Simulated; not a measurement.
# F32Li31Fe: the cost of one run

All numbers are computed with an electronic-structure code (PAW, plane waves).

## (1) The starting cell

64 atoms (32 F, 31 Li, 1 Fe); a = 8.015 Å, b = 8.015 Å, c = 8.015 Å, α = 90.00°, β = 90.00°, γ = 90.00°. All atoms were shaken off their sites by about 0.02 Å along each axis. Defect site 1: (0.500, 0.500, 0.500).

The runs, in order: (2) PBEsol relaxation at the single k point (¼, ¼, ¼), on 1 × NVIDIA H100 80GB HBM3 with 2 threads of AMD EPYC 7R13; (3) HSE06 single point at the single k point (¼, ¼, ¼), on 1 × NVIDIA H100 80GB HBM3 with 2 threads of AMD EPYC 7R13; (4) r²SCAN single point at the single k point (¼, ¼, ¼), on 1 × NVIDIA H100 80GB HBM3 with 2 threads of AMD EPYC 7R13.

## (2) Relaxing the atoms with PBEsol

The input, in.yaml:

```yaml
crystal:
  lattice:
    - [8.015185, 0.000000, 0.000000]
    - [0.000000, 8.015185, 0.000000]
    - [0.000000, 0.000000, 8.015185]
  atoms:
    - { symbol: F, position: [0.249746, 0.001991, 0.001778] }
    - { symbol: F, position: [0.249569, 0.994886, 0.495882] }
    - { symbol: F, position: [0.249470, 0.498635, 0.002043] }
    - { symbol: F, position: [0.246618, 0.501663, 0.501280] }
    - { symbol: F, position: [0.749758, 0.999154, 0.998965] }
    - { symbol: F, position: [0.749360, 0.002447, 0.498971] }
    - { symbol: F, position: [0.746913, 0.495936, 0.997634] }
    - { symbol: F, position: [0.749344, 0.500232, 0.499130] }
    - { symbol: F, position: [0.995525, 0.251118, 0.002953] }
    - { symbol: F, position: [0.999964, 0.249323, 0.498591] }
    - { symbol: F, position: [0.000213, 0.750138, 0.006195] }
    - { symbol: F, position: [0.999432, 0.754299, 0.496392] }
    - { symbol: F, position: [0.504447, 0.247181, 0.004355] }
    - { symbol: F, position: [0.499808, 0.253649, 0.499229] }
    - { symbol: F, position: [0.498376, 0.748230, 0.000611] }
    - { symbol: F, position: [0.500485, 0.747906, 0.500198] }
    - { symbol: F, position: [0.002946, 0.003244, 0.248969] }
    - { symbol: F, position: [0.000106, 0.001176, 0.747555] }
    - { symbol: F, position: [0.999943, 0.502843, 0.249744] }
    - { symbol: F, position: [0.999017, 0.497067, 0.746848] }
    - { symbol: F, position: [0.501668, 0.003894, 0.247128] }
    - { symbol: F, position: [0.494841, 0.000428, 0.748002] }
    - { symbol: F, position: [0.503630, 0.500292, 0.250934] }
    - { symbol: F, position: [0.498777, 0.497533, 0.749025] }
    - { symbol: F, position: [0.249875, 0.251102, 0.251878] }
    - { symbol: F, position: [0.250534, 0.250137, 0.751000] }
    - { symbol: F, position: [0.248253, 0.750565, 0.246132] }
    - { symbol: F, position: [0.252824, 0.752360, 0.751195] }
    - { symbol: F, position: [0.749754, 0.252973, 0.249493] }
    - { symbol: F, position: [0.748535, 0.251732, 0.748145] }
    - { symbol: F, position: [0.749748, 0.751754, 0.251237] }
    - { symbol: F, position: [0.746442, 0.748475, 0.750207] }
    - { symbol: Li, position: [0.000885, 0.995928, 0.004181] }
    - { symbol: Li, position: [0.999713, 0.001625, 0.500835] }
    - { symbol: Li, position: [0.998343, 0.498111, 0.002705] }
    - { symbol: Li, position: [0.000730, 0.499166, 0.499804] }
    - { symbol: Li, position: [0.499236, 0.999738, 0.002528] }
    - { symbol: Li, position: [0.501420, 0.000742, 0.500174] }
    - { symbol: Li, position: [0.499403, 0.499792, 0.998049] }
    - { symbol: Li, position: [0.253595, 0.247545, 0.001836] }
    - { symbol: Li, position: [0.250884, 0.249371, 0.503046] }
    - { symbol: Li, position: [0.250798, 0.747368, 0.999812] }
    - { symbol: Li, position: [0.249648, 0.754046, 0.496332] }
    - { symbol: Li, position: [0.751971, 0.251701, 0.999704] }
    - { symbol: Li, position: [0.747916, 0.252179, 0.496333] }
    - { symbol: Li, position: [0.750664, 0.746346, 0.996528] }
    - { symbol: Li, position: [0.752510, 0.748230, 0.503441] }
    - { symbol: Li, position: [0.253919, 0.004339, 0.252717] }
    - { symbol: Li, position: [0.252247, 0.003941, 0.754382] }
    - { symbol: Li, position: [0.249283, 0.499654, 0.248103] }
    - { symbol: Li, position: [0.248064, 0.500280, 0.747828] }
    - { symbol: Li, position: [0.749962, 0.005872, 0.245165] }
    - { symbol: Li, position: [0.750420, 0.004559, 0.746954] }
    - { symbol: Li, position: [0.753236, 0.497749, 0.251391] }
    - { symbol: Li, position: [0.750840, 0.504033, 0.748923] }
    - { symbol: Li, position: [0.999125, 0.249188, 0.249168] }
    - { symbol: Li, position: [0.001947, 0.251070, 0.749928] }
    - { symbol: Li, position: [0.999401, 0.754283, 0.247693] }
    - { symbol: Li, position: [0.997822, 0.748558, 0.752328] }
    - { symbol: Li, position: [0.503364, 0.252538, 0.246516] }
    - { symbol: Li, position: [0.500495, 0.248204, 0.750701] }
    - { symbol: Li, position: [0.499844, 0.752264, 0.249820] }
    - { symbol: Li, position: [0.503986, 0.752043, 0.751003] }
    - { symbol: Fe, position: [0.496765, 0.500811, 0.503435] }
  symmetry: { detect: false }
kpoints:
  mp_grid: { grid: [1, 1, 1], shift: [0.25, 0.25, 0.25] }
hamiltonian:
  xc: pbesol
total_charge: -1
scf:
  occupations: { method: fermi_dirac, width: 0.01 }
relax:
  f_tol: 0.03
  max_steps: 80
  escape_saddle: false
  adjacent_minimum: "off"
output:
  forces: true
  eigenvalues: true
  populations: true
  charged_corrections: { epsilon: 9 }
  write_density: true
  write_potential: true
  elf: true
  volumetric_format: npy
```

Command:

```bash
> dft run in.yaml --threads 2 --pin off --max-ram 30400MiB --runs-dir r --events-out ev --progress --plain --backend cuda --devices 0, --max-vram 18GiB
```

Q: Estimate wall time and peak memory on 1 × NVIDIA H100 80GB HBM3 with 2 threads of AMD EPYC 7R13, shared host.

About 98 s, with a peak of 1.1 GiB on the host.
